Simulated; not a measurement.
# PrB: one candidate of a structure search, part 2 of 2

Aim: relax a trial structure of PrB and see where it ends.

DFT PBE, scalar-relativistic, plane waves, PAW; 4f electrons in the core of a trivalent norm-conserving potential. Earlier steps stand in the parts before.

### 4 Full relaxation

The end of the coarse run is made exact in the group found at a tolerance of 0.06 Å and reduced to its primitive cell.

The input, input.yaml:

```yaml
crystal:
  lattice:
    - [0.0, 2.9891839578, 2.9891839578]
    - [2.9891839578, 0.0, 2.9891839578]
    - [2.9891839578, 2.9891839578, 0.0]
  atoms:
    - { symbol: Pr, position: [0.75, 0.75, 0.75] }
    - { symbol: B, position: [0.0, 0.0, 0.0] }
basis:
  ecutwfc: 660
kpoints:
  mp_grid: { grid: [16, 16, 16] }
hamiltonian:
  xc: pbe
  pseudopotentials:
    kind: paw
    paw: { Pr: "pseudopotentials/pbe/nc/lanthanide_3plus/Pr.nc.paw" }
scf:
  occupations: { method: gaussian, width: 0.1 }
output:
  forces: true
  stress: true
  eigenvalues: true
  write_density: true
  write_potential: true
  elf: true
  volumetric_format: npy
relax:
  adjacent_minimum: "off"
  f_tol: 0.01
  max_steps: 80
  cell: { stress_tol: 0.05 }
```

Launch:

```sh
$ dft run input.yaml --threads 1 --pin off --max-ram 2560MiB --backend cpu --events-out ev --progress --plain --runs-dir out
```

The log of the run:

```text
Warning: RAYON_NUM_THREADS=1 ignored (pool sized by the plan → 1); use --threads N
Pr: read from a norm-conserving record beside PAW files; such a site has no one-centre terms, and under a hybrid no exact exchange with its core (scaled_semilocal), whatever hamiltonian.pseudopotentials.frozen_core_exchange says
Engine: dft, x86_64-unknown-linux-gnu
Pseudopotentials: kind: paw
Pseudopotential: Pr, nc, valence charge 11, recommended cutoff 653.07327 eV (normal), <dir>
Pseudopotential: B, paw, valence charge 3, recommended cutoff 420 eV (normal), B.paw
Functional definition: PBE
  parameter kappa = 0.804
  parameter beta = 0.06672455060314922
  exchange = pbe_x(kappa = kappa, mu = beta*pi^2/3)
  correlation = pbe_c(beta = beta)
Crystal: 2 atoms, lattice volume = 53.418 Å³
Basis set: ecut = 660 eV, 2085 PW (Γ), exchange–correlation on 72×72×72 points (8 copies of the dense FFT grid, shifted against one another)
Bands: 11, of which v1, the nominal top of the filled ones, is band 7 counted from 1 (6 counted from 0)
Symmetry: 24 space group operations
Space group: F-43m (ITA 216), of the structure as read, at distance tolerance 3.8e-5 Å
k-points: 145 of 4096 (time reversal used)
Non-local potential: Pr, projectors of the file, l = 0: 2, l = 1: 2, l = 2: 2, l = 3: 1
Non-local potential: B, projectors of the file, l = 0: 2, l = 1: 2, l = 2: 1
PAW form: soft (Blöchl's): semilocal exchange-correlation on the pseudo side does not see the compensation charge
PAW one-centre angular grid: B, 110 points (default); XC on 64 Gauss nodes
Initial density: superposition of atomic densities (chi_scale 0.1, normalization cell, long waves kept (reshape's long-wave potential 0.00 eV rms))
Initial wavefunctions: pseudopotential atomic-orbital guess
Functional: x = pbe(κ = 0.804, μ = 0.2195149727645171), c = pbe(β = 0.06672455060314922)
SCF iter   1: F=—  HF=-1157.030139 eV  |F-HF|=—  |Δ(HF+E_count)|=         —  Δρ=3.58e-2  dr2=1.56e0  ethr=3.10e-3  ⟨swp⟩=5.0  Hψ=8506  notcnv=0
preconditioner: auto → Kerker (q_TF=auto, 2.183 Å⁻¹)  [metal: Δε(μ)=0.005 eV  Ē_g=12.715 eV  σ=0.100 eV  W_gap=0.03  n_scr=14 (ndim 8)  ℏωp=17.6 eV  f_vac=0.000  D(μ)=3.10/eV (n_scr^D=26)]
SCF iter   2: F=—  HF=-1156.685378 eV  |F-HF|=—  |Δ(HF+E_count)|=   3.45e-1  Δρ=1.65e-2  dr2=3.26e-1  ethr=3.10e-3  ⟨swp⟩=2.3  Hψ=3368  notcnv=0  defer=14
SCF iter   3: F=—  HF=-1156.618832 eV  |F-HF|=—  |Δ(HF+E_count)|=   6.65e-2  Δρ=5.65e-3  dr2=3.24e-2  ethr=2.33e-3  ⟨swp⟩=2.0  Hψ=2416  notcnv=0  defer=16
SCF iter   4: F=—  HF=-1156.616719 eV  |F-HF|=—  |Δ(HF+E_count)|=   2.11e-3  Δρ=1.12e-3  dr2=8.03e-4  ethr=2.31e-4  ⟨swp⟩=2.5  Hψ=2461  notcnv=0  defer=21
SCF iter   5: F=—  HF=-1156.617247 eV  |F-HF|=—  |Δ(HF+E_count)|=   5.28e-4  Δρ=2.57e-4  dr2=3.31e-5  ethr=5.74e-6  ⟨swp⟩=2.6  Hψ=2547  notcnv=0  defer=21
SCF iter   6: F=—  HF=-1156.617278 eV  |F-HF|=—  |Δ(HF+E_count)|=   3.13e-5  Δρ=4.82e-5  dr2=1.68e-6  ethr=2.36e-7  ⟨swp⟩=2.2  Hψ=2182  notcnv=0  defer=20
SCF iter   7: F=—  HF=-1156.617280 eV  |F-HF|=—  |Δ(HF+E_count)|=   1.40e-6  Δρ=1.40e-5  dr2=1.99e-7  ethr=1.20e-8  ⟨swp⟩=2.2  Hψ=2253  notcnv=0  defer=20
SCF iter   8: F=-1156.617280 eV  HF=-1156.617280 eV  |F-HF|=2.88e-9  |Δ(HF+E_count)|=   5.41e-8  Δρ=2.88e-6  dr2=5.93e-9  ethr=7.14e-10  ⟨swp⟩=9.7  Hψ=11307  notcnv=0
SCF 1 converged in 8 iterations: F = -1156.617280 eV  dr2 = 5.93e-9
relax step   1: F+E_penalty+E_count = -1156.61727987 eV  Δ(F+E_penalty+E_count) = +0.000e0 eV  max|allowed force component| = 1.365e-16 eV/Å  Δτ_max = 0.0000 Å  P = +0.028 GPa  Ω = 53.418 Å³  (8 SCF iters, dr2 threshold 1.00e-7 eV, accepted)
Initial density: handed on by an earlier stage of this run
Initial wavefunctions: pseudopotential atomic-orbital guess (no wavefunctions were taken with the density)
iter 1 solved again at ethr=5.77e-8 eV; its pass at ethr=3.10e-3 eV (dr2=8.08e-6 eV) is discarded
SCF iter   1: F=—  HF=-1156.617280 eV  |F-HF|=—  |Δ(HF+E_count)|=         —  Δρ=2.79e-6  dr2=5.40e-9  ethr=5.77e-8  ⟨swp⟩=4.0  Hψ=13966  notcnv=0
preconditioner: auto → Kerker (q_TF=auto, 2.183 Å⁻¹)  [metal: Δε(μ)=0.003 eV  Ē_g=5.016 eV  σ=0.100 eV  W_gap=0.02  n_scr=14 (ndim 8)  ℏωp=12.4 eV  f_vac=0.000  D(μ)=2.67/eV (n_scr^D=26)]
SCF iter   2: F=—  HF=-1156.617280 eV  |F-HF|=—  |Δ(HF+E_count)|=   2.19e-8  Δρ=1.77e-6  dr2=2.18e-9  ethr=3.86e-11  ⟨swp⟩=2.5  Hψ=2907  notcnv=0
SCF iter   3: F=—  HF=-1156.617280 eV  |F-HF|=—  |Δ(HF+E_count)|=   2.39e-9  Δρ=4.71e-7  dr2=1.74e-10  ethr=1.56e-11  ⟨swp⟩=2.0  Hψ=2057  notcnv=0
SCF iter   4: F=—  HF=-1156.617280 eV  |F-HF|=—  |Δ(HF+E_count)|=  6.25e-11  Δρ=1.63e-7  dr2=3.05e-11  ethr=1.24e-12  ⟨swp⟩=2.8  Hψ=2629  notcnv=0
SCF iter   5: F=-1156.617280 eV  HF=-1156.617280 eV  |F-HF|=3.41e-12  |Δ(HF+E_count)|=  5.00e-12  Δρ=5.93e-8  dr2=2.38e-12  ethr=1.00e-12  ⟨swp⟩=6.7  Hψ=8026  notcnv=0
SCF 2 converged in 5 iterations: F = -1156.617280 eV  dr2 = 2.38e-12
relax step   2: F+E_penalty+E_count = -1156.61727987 eV  Δ(F+E_penalty+E_count) = -2.142e-9 eV  max|allowed force component| = 1.434e-16 eV/Å  Δτ_max = 0.0000 Å  P = +0.028 GPa  Ω = 53.418 Å³  stress off target by 2.76e-2 GPa  SCF on the basis re-selected at this cell (its energy is not comparable with the rows above)  (5 SCF iters)
basis re-selected at this cell: Δ(F+E_penalty+E_count) = -2.142e-9 eV, ΔP = +0.000 GPa vs the last step (what re-selecting the basis moved, of the pressure what is left beyond the Pulay correction that the steps carried, after the strain that the cell walked since its last selection, with what the two solves' SCF thresholds leave and, on support functions, any second-order correction that the steps lacked; it is no measure of the basis error at this ecutwfc). This SCF's stress stands 2.76e-2 GPa from its target on what of the cell is left free (relax.cell.stress_tol is 5.00e-2 GPa) and its largest allowed force component is 1.43e-16 eV/Å (relax.f_tol is 1.00e-2 eV/Å): within both
SCF converged after 5 iterations
Free energy (F): -1156.617280 eV
Harris-Foulkes:  -1156.617280 eV  (|F-HF|=3.41e-12)
Internal energy: -1156.603938 eV  (E = F + TS)
E sigma→0 (E₀):  -1156.610609 eV
Entropy (-TS):   -0.013342 eV (-6.671 meV/atom)
Fermi energy:    6.999198 eV
--- Per-component energies (eV) ---
  E_band       = -89.621754
  E_kinetic    = 274.779787
  E_local      = -541.171164  (includes V_loc(G=0)·N_el)
  E_nonlocal   = 76.819121
  E_hartree    = 155.651055
  E_xc         = -262.580505
  E_vxc        = -208.708036  (∫ρ·V_xc dr)
  E_paw        = -78.551831  (= ΣΔE_a)
  E_vpaw       = -2.643573  (= ΣTr[D̂ρ^β])
  E_aug_tail   = -0.000000  (compensation charges beyond the density's cutoff)
  E_ewald      = -781.550401
  E_smearing   = -0.013342  (= −TS)
  E_closure    = -0.000000  (closes the sum)
  Σ components = -1156.617280   (vs F -1156.617280, Δ=0.00e0)
--- Forces (eV/Å), atoms counted from 1 ---
  atom   1  Pr     0.00000000    -0.00000000     0.00000000
  atom   2  B     -0.00000000     0.00000000     0.00000000
  max |Σ_I F_I| component: 1.57e-16 eV/Å
--- Stress (GPa, compression-positive) ---
        0.027584      -0.000000      -0.000000
       -0.000000       0.027584       0.000000
       -0.000000      -0.000000       0.027584
  P = ⅓ Tr σ = 0.0276 GPa (0.276 kbar)
--- Band table (eV; the first three rows and the last of 145) ---
  k-point 0: bands = ["-28.3823", "-10.2235", "-10.2235", "-10.2235", "0.9686", "6.2703", "6.2703", "6.2703", "10.5880", "10.5880", "10.7276"]
  k-point 1: bands = ["-28.3812", "-10.2412", "-10.2259", "-10.2259", "1.0174", "6.2206", "6.2982", "6.2982", "10.5407", "10.5407", "10.8636"]
  k-point 2: bands = ["-28.3780", "-10.2910", "-10.2327", "-10.2327", "1.1547", "6.1057", "6.3752", "6.3752", "10.4347", "10.4347", "11.2192"]
  k-point 144: bands = ["-28.3431", "-10.5570", "-10.4734", "-10.3853", "2.4874", "6.0767", "6.9990", "8.0445", "8.6928", "10.6200", "11.9611"]
--- Relaxed structure (1 steps of the walk, 1 accepted, 1 SCFs on fresh bases) ---
  F+E_penalty+E_count = -1156.61727987 eV   max|allowed force component| = 1.434e-16 eV/Å   (the final SCF, on the basis selected at the relaxed cell)
  cell:  # Å, volume = 53.4180 Å³
    - [0.0, 2.9891839578, 2.9891839578]
    - [2.9891839578, 0.0, 2.9891839578]
    - [2.9891839578, 2.9891839578, 0.0]
  atoms:
    - { symbol: Pr, position: [0.7499999999999999, 0.7499999999999999, 0.7499999999999999] }
    - { symbol: B, position: [0.0, 0.0, 0.0] }
```

Run time: 62 s. Hardware: 1 thread of Intel Xeon at 2.50GHz (Skylake/Cascade Lake), shared host; peak memory 0.53 GiB.

Step by step:

```
step  E - E(step 1) (eV/cell)  largest force component (eV/Å)  pressure (GPa)  volume (Å³)
   1                   0.0000                          0.0000            0.03        53.42
   2                   0.0000                          0.0000            0.03        53.42
```

Step 1 is the start. Step 2 repeats the geometry before it on a plane-wave basis chosen anew for that cell, so its energy need not be comparable with the rows above.

Lengths and angles in the start's conventional setting:

|  | before | after | change |
| --- | --- | --- | --- |
| a (Å) | 5.978 | 5.978 | 0.0 % |
| b (Å) | 5.978 | 5.978 | 0.0 % |
| c (Å) | 5.978 | 5.978 | 0.0 % |
| volume (Å³/atom) | 26.71 | 26.71 | 0.0 % |
| shortest distance (Å) | 2.589 | 2.589 | 0.0 % |
| space group (0.01 Å) | F-43m | F-43m | same |

The run keeps the 24 symmetry operations of the start, so it could not have lowered the symmetry.

Axes a, b and c in the maps are those of this run's conventional cell (a, b, c = 5.978, 5.978, 5.978 Å).

Density in a lattice plane of the grid's cell (edges 5.98 and 5.98 Å, at 0.000 of the third edge), which holds B.

Values in e/Å³, 12 rows by 12 columns:
```
0.62 0.51 0.24 0.10 0.05 0.04 0.03 0.04 0.05 0.10 0.24 0.51
0.30 0.24 0.15 0.10 0.07 0.05 0.05 0.05 0.07 0.10 0.15 0.24
0.11 0.10 0.10 0.10 0.10 0.10 0.11 0.10 0.10 0.10 0.10 0.10
0.05 0.05 0.07 0.10 0.15 0.24 0.30 0.24 0.15 0.10 0.07 0.05
0.03 0.04 0.05 0.10 0.24 0.51 0.62 0.51 0.24 0.10 0.05 0.04
0.03 0.03 0.05 0.11 0.30 0.62 0.27 0.62 0.30 0.11 0.05 0.03
0.03 0.04 0.05 0.10 0.24 0.51 0.62 0.51 0.24 0.10 0.05 0.04
0.05 0.05 0.07 0.10 0.15 0.24 0.30 0.24 0.15 0.10 0.07 0.05
0.11 0.10 0.10 0.10 0.10 0.10 0.11 0.10 0.10 0.10 0.10 0.10
0.30 0.24 0.15 0.10 0.07 0.05 0.05 0.05 0.07 0.10 0.15 0.24
0.62 0.51 0.24 0.10 0.05 0.04 0.03 0.04 0.05 0.10 0.24 0.51
0.27 0.62 0.30 0.11 0.05 0.03 0.03 0.03 0.05 0.11 0.30 0.62
```
Columns run along the first of these edges and rows up along the second, over one cell in 12 and 12 even steps from the bottom left corner. Atoms in the plane (fractional): B at (0.00, 0.00), B at (0.50, 0.50).

ELF in the same plane.

Ten even steps from ' ' (0.02) to '@' (0.81):
```
..--##@@@@##==::..              ..::==##@@@@##--
%%%%@@@@##==::..                  ..::==##@@@@%%
@@@@@@##==::..        ......        ..::==##@@@@
%%%%**--....        ..::--::..        ....--**%%
**++--..          ..--++**++--..          ..--++
--::..        ....--**%%%%%%**--....        ..::
....        ..::==##@@@@@@@@@@##==::..        ..
          ..::==##@@@@%%%%%%@@@@##==::..        
        ..::==##@@@@##--..--##@@@@##==::..      
      ....--**%%@@@@**      **@@@@%%**--....    
        ..::==##@@@@##--..--##@@@@##==::..      
          ..::==##@@@@%%%%%%@@@@##==::..        
....        ..::==##@@@@@@@@@@##==::..        ..
--::..        ....--**%%%%%%**--....        ..::
**++--..          ..--++**++--..          ..--++
%%%%**--....        ..::--::..        ....--**%%
@@@@@@##==::..        ......        ..::==##@@@@
%%%%@@@@##==::..                  ..::==##@@@@%%
..--##@@@@##==::..              ..::==##@@@@##--
    **@@@@%%**--....          ....--**%%@@@@**  
```
Columns run along the first of these edges and rows up along the second, over one cell in 24 and 20 even steps from the bottom left corner. Atoms in the plane (fractional): B at (0.00, 0.00), B at (0.50, 0.50).

Both are smooth fields of the valence electrons: close to the nuclei they are not physical.

The highest ELF values outside the cores: 0.82 beside B, off the lines to its neighbours, 0.9 Å from B.

### 5 Outcome

What follows sums up all 2 parts. Changes of volume or cell count from the first structure of part 1.

```
                              quantity                                                                      value
symmetry at the end (tolerance 0.05 Å)                                                space group F-43m (No. 216)
                     conventional cell  a = 5.978 Å, b = 5.978 Å, c = 5.978 Å, α = 90.00°, β = 90.00°, γ = 90.00°
                                volume                                                              26.71 Å³/atom
              energy over the elements                                                              +0.93 eV/atom
                       gap on the mesh                                                               none (metal)
```

What this shows: The space group F-43m (No. 216) is kept, and the volume per atom grows by 24.0 % from the first guess. The formation energy is positive, so the separate elements lie lower. No finished test with a distortion of lower symmetry is shown, so the end may be a saddle point. Spin-orbit coupling is left out for Pr. The lanthanide's 4f electrons sit in the core of its potential, so it is trivalent by construction and shows no f bands or moments.

